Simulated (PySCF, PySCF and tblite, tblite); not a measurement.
# o-toluenethiol (C₇H₈S): a path driven as rotation about a bond, and NMR exchange, part 2 of 2

PySCF and tblite. Atoms count from 0.

## 7. Shieldings, saddle of leg 1: PBE0/pcSseg-1

What the job is given:

```
{"job": {"kind": "nmr", "xc": "PBE0", "basis": "pcSseg-1", "pop": false}, "charge": 0, "multiplicity": 1}
C     -0.133556     1.612691    -1.426325
C      0.104874     0.562848    -0.388255
C      0.982518     0.779395     0.666909
C      1.202841    -0.190006     1.629373
C      0.545928    -1.405750     1.554139
C     -0.332311    -1.643458     0.511973
C     -0.552104    -0.663682    -0.439972
S     -1.689379    -1.022078    -1.789655
H     -1.170933     1.946106    -1.395883
H      0.514110     2.470188    -1.264948
H      0.050935     1.210398    -2.421205
H      1.501950     1.724841     0.730191
H      1.891703     0.003838     2.438180
H      0.716555    -2.167921     2.299268
H     -0.850704    -2.587114     0.431230
H     -2.782427    -0.630297    -1.135020
```

What it wrote:

```text
coarse grid: 14192 points
cycle   1  E = -669.1447260655  dE =  1.310e+00  |g| = 3.654e-01  |ddm| = 4.044e+00
cycle   2  E = -669.1477282509  dE = -3.002e-03  |g| = 3.693e-01  |ddm| = 9.034e-01
cycle   3  E = -669.1832425166  dE = -3.551e-02  |g| = 5.481e-02  |ddm| = 3.998e-01
cycle   4  E = -669.1836731221  dE = -4.306e-04  |g| = 4.018e-02  |ddm| = 1.075e-01
cycle   5  E = -669.1841044635  dE = -4.313e-04  |g| = 8.106e-03  |ddm| = 6.215e-02
cycle   6  E = -669.1841215658  dE = -1.710e-05  |g| = 2.109e-03  |ddm| = 1.584e-02
cycle   7  E = -669.1841224534  dE = -8.875e-07  |g| = 5.184e-04  |ddm| = 2.374e-03
final grid: 133184 points
cycle   8  E = -669.2331447493  dE = -3.124e-05  |g| = 8.204e-03  |ddm| = 5.190e-02
cycle   9  E = -669.2331388829  dE =  5.866e-06  |g| = 9.438e-03  |ddm| = 2.287e-02
cycle  10  E = -669.2331623789  dE = -2.350e-05  |g| = 9.087e-04  |ddm| = 1.391e-02
cycle  11  E = -669.2331625628  dE = -1.839e-07  |g| = 3.378e-04  |ddm| = 1.621e-03
cycle  12  E = -669.2331625930  dE = -3.027e-08  |g| = 7.942e-05  |ddm| = 4.240e-04
cycle  13  E = -669.2331625946  dE = -1.579e-09  |g| = 2.251e-05  |ddm| = 9.850e-05
cycle  14  E = -669.2331625947  dE = -1.155e-10  |g| = 5.132e-06  |ddm| = 2.549e-05
converged SCF energy = -669.2331625947

GIAO shielding tensors (ppm)
atom      isotropic    diamagn.    paramagn.     s11        s22        s33       span
  0 C      160.320     244.618     -84.299    143.787    159.308    177.865     34.078
  1 C       37.190     259.259    -222.069    -64.797      8.355    168.013    232.810
  2 C       51.842     251.982    -200.139    -52.114     48.395    159.245    211.359
  3 C       52.061     254.064    -202.003    -58.203     37.805    176.580    234.783
  4 C       55.001     254.680    -199.679    -53.418     43.506    174.916    228.334
  5 C       42.766     251.241    -208.475    -62.875     40.264    150.909    213.784
  6 C       52.736     260.743    -208.007    -48.501     61.461    145.248    193.749
  7 S      569.808    1055.599    -485.791    422.098    495.191    792.134    370.037
  8 H       28.946      28.659       0.287     23.912     28.721     34.206     10.294
  9 H       29.548      29.222       0.325     24.272     28.779     35.591     11.319
 10 H       28.588      28.298       0.289     22.920     29.082     33.761     10.842
 11 H       24.185      32.757      -8.572     20.204     23.899     28.450      8.246
 12 H       24.208      30.535      -6.327     20.879     24.827     26.919      6.041
 13 H       24.303      30.418      -6.115     20.859     25.030     27.020      6.161
 14 H       23.687      31.962      -8.275     19.188     22.776     29.098      9.909
 15 H       28.637      29.126      -0.489     22.092     25.648     38.173     16.081
```

Run time: 18 s. Hardware: 1 thread of Intel Xeon 6975P-C, shared host; peak memory 0.86 GiB.

This run: HOMO -7.05 eV, LUMO -0.57 eV; dipole 1.53 D.

## 8. Shieldings, end: PBE0/pcSseg-1

What the job is given:

```
{"job": {"kind": "nmr", "xc": "PBE0", "basis": "pcSseg-1", "pop": false}, "charge": 0, "multiplicity": 1}
C     -1.336387     2.086845    -2.000373
C     -1.020680     1.013674    -1.001842
C     -0.045570     1.229955    -0.036304
C      0.265023     0.275289     0.915095
C     -0.407257    -0.934727     0.918056
C     -1.374173    -1.178921    -0.036617
C     -1.678066    -0.217890    -0.993011
S     -2.950345    -0.653942    -2.151554
H     -2.399351     2.329378    -1.986039
H     -0.777474     2.990176    -1.769811
H     -1.066797     1.773355    -3.010694
H      0.477083     2.175873    -0.030924
H      1.026843     0.477761     1.652680
H     -0.179373    -1.687611     1.657236
H     -1.906258    -2.118455    -0.053733
H     -2.719239     0.315798    -3.029842
```

What it wrote:

```text
coarse grid: 14192 points
cycle   1  E = -669.1432752034  dE =  1.333e+00  |g| = 3.768e-01  |ddm| = 4.031e+00
cycle   2  E = -669.1408350912  dE =  2.440e-03  |g| = 4.031e-01  |ddm| = 9.856e-01
cycle   3  E = -669.1834865580  dE = -4.265e-02  |g| = 6.999e-02  |ddm| = 4.800e-01
cycle   4  E = -669.1845170980  dE = -1.031e-03  |g| = 3.908e-02  |ddm| = 1.213e-01
cycle   5  E = -669.1849152304  dE = -3.981e-04  |g| = 9.897e-03  |ddm| = 5.542e-02
cycle   6  E = -669.1849414312  dE = -2.620e-05  |g| = 1.857e-03  |ddm| = 1.579e-02
cycle   7  E = -669.1849420946  dE = -6.634e-07  |g| = 3.998e-04  |ddm| = 1.997e-03
final grid: 133184 points
cycle   8  E = -669.2341246328  dE = -3.372e-05  |g| = 8.753e-03  |ddm| = 5.336e-02
cycle   9  E = -669.2341151844  dE =  9.448e-06  |g| = 1.052e-02  |ddm| = 2.315e-02
cycle  10  E = -669.2341449434  dE = -2.976e-05  |g| = 9.843e-04  |ddm| = 1.422e-02
cycle  11  E = -669.2341451623  dE = -2.189e-07  |g| = 3.500e-04  |ddm| = 1.471e-03
cycle  12  E = -669.2341451937  dE = -3.133e-08  |g| = 1.024e-04  |ddm| = 4.388e-04
cycle  13  E = -669.2341451964  dE = -2.771e-09  |g| = 2.323e-05  |ddm| = 1.274e-04
cycle  14  E = -669.2341451966  dE = -1.228e-10  |g| = 6.967e-06  |ddm| = 3.134e-05
converged SCF energy = -669.2341451966

GIAO shielding tensors (ppm)
atom      isotropic    diamagn.    paramagn.     s11        s22        s33       span
  0 C      162.616     245.661     -83.045    146.767    159.015    182.066     35.299
  1 C       50.002     261.878    -211.876    -48.147     26.898    171.254    219.400
  2 C       50.913     254.675    -203.762    -54.113     49.461    157.390    211.503
  3 C       57.146     254.485    -197.340    -49.623     44.842    176.219    225.842
  4 C       54.720     254.281    -199.561    -53.894     41.683    176.370    230.264
  5 C       54.614     252.378    -197.764    -50.546     49.522    164.866    215.412
  6 C       45.260     261.470    -216.210    -46.862     35.921    146.720    193.582
  7 S      545.596    1053.965    -508.368    366.533    521.396    748.860    382.327
  8 H       29.370      28.356       1.014     24.531     29.177     34.402      9.871
  9 H       29.331      28.961       0.370     23.887     28.677     35.429     11.543
 10 H       29.436      29.385       0.050     24.733     28.489     35.086     10.353
 11 H       24.269      33.981      -9.711     20.288     23.843     28.676      8.388
 12 H       24.471      32.402      -7.931     21.089     25.401     26.923      5.834
 13 H       24.309      31.673      -7.365     20.921     25.165     26.840      5.919
 14 H       24.227      31.725      -7.498     19.647     23.417     29.615      9.968
 15 H       28.060      29.730      -1.670     19.676     28.916     35.586     15.910
```

Wall time 18 s (1 thread of Intel Xeon 6975P-C, shared host); peak memory 0.86 GiB.

Key values: HOMO -6.36 eV, LUMO -0.24 eV; dipole 1.45 D.

## 9. The path in numbers

What the job is given:

```
{"job": {"smiles": "Cc1ccccc1S", "charge": 0, "mult": 1, "motion": "rotation", "what": "aryl ether", "atoms": [6, 7], "drives": [{"terms": [["t", [5, 6, 7, 15], 0.5], ["t", [1, 6, 7, 15], 0.5]], "by": 180, "n": 12}], "study": "path", "level": {"kind": "nmr", "xc": "PBE0", "basis": "pcSseg-1"}, "fields": [60, 200, 250], "first": 4, "seed": 879, "kind": "path"}, "charge": 0, "multiplicity": 1}
C     -1.105807     2.206306    -2.075250
C     -0.909567     1.143435    -1.042077
C      0.048482     1.262817    -0.047191
C      0.222840     0.273430     0.905687
C     -0.568882    -0.860572     0.872780
C     -1.531194    -1.002754    -0.110231
C     -1.700514    -0.007625    -1.060978
S     -2.926244    -0.163278    -2.331579
H     -2.126678     2.586971    -2.034556
H     -0.415324     3.031419    -1.923225
H     -0.951761     1.794471    -3.072974
H      0.667531     2.147945    -0.020834
H      0.975136     0.388114     1.671349
H     -0.441772    -1.638305     1.610712
H     -2.150385    -1.888676    -0.136968
H     -3.377608    -1.353187    -1.938326
```

What it wrote:

```text
stationary points (kcal/mol above the start)
  n  kind          group   xTB      DFT    lowest mode
  0  minimum      Cs       0.00     0.00     113.9
  1  saddle       C1       3.30     1.46    -213.6
  2  minimum      C1       1.42     0.81      64.5

GFN2-xTB energies: T/K, barrier G, reaction G (kcal/mol), k forward, k back (1/s)
 150.00     2.85     1.32   4.38e+08   1.85e+10
 200.00     2.89     1.31   5.81e+09   7.93e+10
 250.00     2.95     1.31   2.77e+10   1.94e+11
 298.15     3.02     1.31   7.62e+10   3.49e+11
 350.00     3.11     1.32   1.66e+11   5.54e+11
 400.00     3.22     1.33   2.92e+11   7.74e+11
 500.00     3.46     1.35    6.4e+11   1.25e+12

PBE0/pcSseg-1 + D3(BJ) energies: T/K, barrier G, reaction G (kcal/mol), k forward, k back (1/s)
 150.00     1.01     0.71    2.1e+11   1.15e+12
 200.00     1.05     0.71   5.96e+11   1.76e+12
 250.00     1.11     0.70   1.12e+12   2.32e+12
 298.15     1.18     0.71    1.7e+12    2.8e+12
 350.00     1.27     0.71   2.34e+12   3.26e+12
 400.00     1.38     0.72   2.95e+12   3.65e+12
 500.00     1.62     0.75   4.08e+12   4.32e+12
```

Barriers by level (kcal/mol; entropies in cal/(mol K)). Zero-point and thermal terms come from xTB in every row. ΔG‡ leaves symmetry out; the rate counts equivalent paths (a factor of 2); effective ΔG‡, where given, is the barrier that would give that rate by Eyring's equation alone:

| level | ΔE‡ | with zero-point | ΔH‡ | ΔS‡ | ΔG‡ (298 K) | ΔE of reaction | k at 298 K (1/s) | effective ΔG‡ |
| --- | --- | --- | --- | --- | --- | --- | --- | --- |
| GFN2-xTB | 3.30 | 2.85 | 2.58 | -1.5 | 3.02 | 1.42 | 7.6e+10 | 2.61 |
| PBE0/pcSseg-1 + D3(BJ) | 1.46 | 1.01 | 0.74 | -1.5 | 1.18 | 0.81 | 1.7e+12 | 0.77 |

Sites that the driver pairs across this motion, and where their lines would merge (no couplings; faster rotations or exchange between molecules can average them sooner):

| nucleus | sites: shielding (ppm) | proton frequency (MHz) | spread (Hz) | coalescence (K) | lines at 298 K |
| --- | --- | --- | --- | --- | --- |
| ¹³C | C1: 48.5; C1 (end): 50.0 | 250 | 94 | below 40 | – |
| ¹³C | C0: 164.0; C0 (end): 162.6 | 250 | 85 | below 40 | – |
| ¹³C | C2: 52.0; C2 (end): 50.9 | 250 | 69 | below 40 | – |
| ¹H | H14: 24.44; H14 (end): 24.23 | 250 | 53 | below 40 | – |
| ¹H | H13: 24.45; H13 (end): 24.31 | 250 | 34 | below 40 | – |
| ¹³C | C6: 44.8; C6 (end): 45.3 | 250 | 31 | below 40 | – |
| ¹H | H15: 28.14; H15 (end): 28.06 | 250 | 21 | below 40 | – |
| ¹H | H11: 24.33; H11 (end): 24.27 | 250 | 15 | below 40 | – |

Rows that set an atom against itself at the end compare its shielding in the two forms.

## 10. Nudged elastic band, band settings drawn wide

What the job is given:

```
{"job": {"images": 11, "spring": 1.0, "start": "idpp", "climb": false, "fmax": 0.1, "method": "GFN2-xTB", "steps": 200, "xc": "GFN2-xTB", "basis": "xTB", "kind": "neb"}, "charge": 0, "multiplicity": 1}
C     -1.105807     2.206306    -2.075250
C     -0.909567     1.143435    -1.042077
C      0.048482     1.262817    -0.047191
C      0.222840     0.273430     0.905687
C     -0.568882    -0.860572     0.872780
C     -1.531194    -1.002754    -0.110231
C     -1.700514    -0.007625    -1.060978
S     -2.926244    -0.163278    -2.331579
H     -2.126678     2.586971    -2.034556
H     -0.415324     3.031419    -1.923225
H     -0.951761     1.794471    -3.072974
H      0.667531     2.147945    -0.020834
H      0.975136     0.388114     1.671349
H     -0.441772    -1.638305     1.610712
H     -2.150385    -1.888676    -0.136968
H     -3.377608    -1.353187    -1.938326
```

What it wrote:

```text
image   E - E0 / eV
  0       0.0000
  1       0.0083
  2       0.0339
  3       0.0867
  4       0.1411
  5       0.1641
  6       0.1500
  7       0.1146
  8       0.0821
  9       0.0671
 10       0.0614
```

The highest point is number 5, 3.8 kcal/mol above the first.

## 11. What came out

What follows sums up all 2 parts.

| quantity | value |
| --- | --- |
| barrier (PBE0/pcSseg-1 + D3(BJ)) | ΔE‡ 1.5, ΔG‡(298 K) 1.2 kcal/mol |
| barrier (GFN2-xTB) | ΔE‡ 3.3 kcal/mol |
| rate at 298 K | 1.7e+12 s⁻¹ |
| end of the path | 0.8 kcal/mol from the start |

**Reading.** DFT puts the top 1.5 kcal/mol above the start (xTB: 3.3); the rate from the DFT barrier is 1.7e+12 s⁻¹ at 298 K. An error of 1.4 kcal/mol changes that rate tenfold.
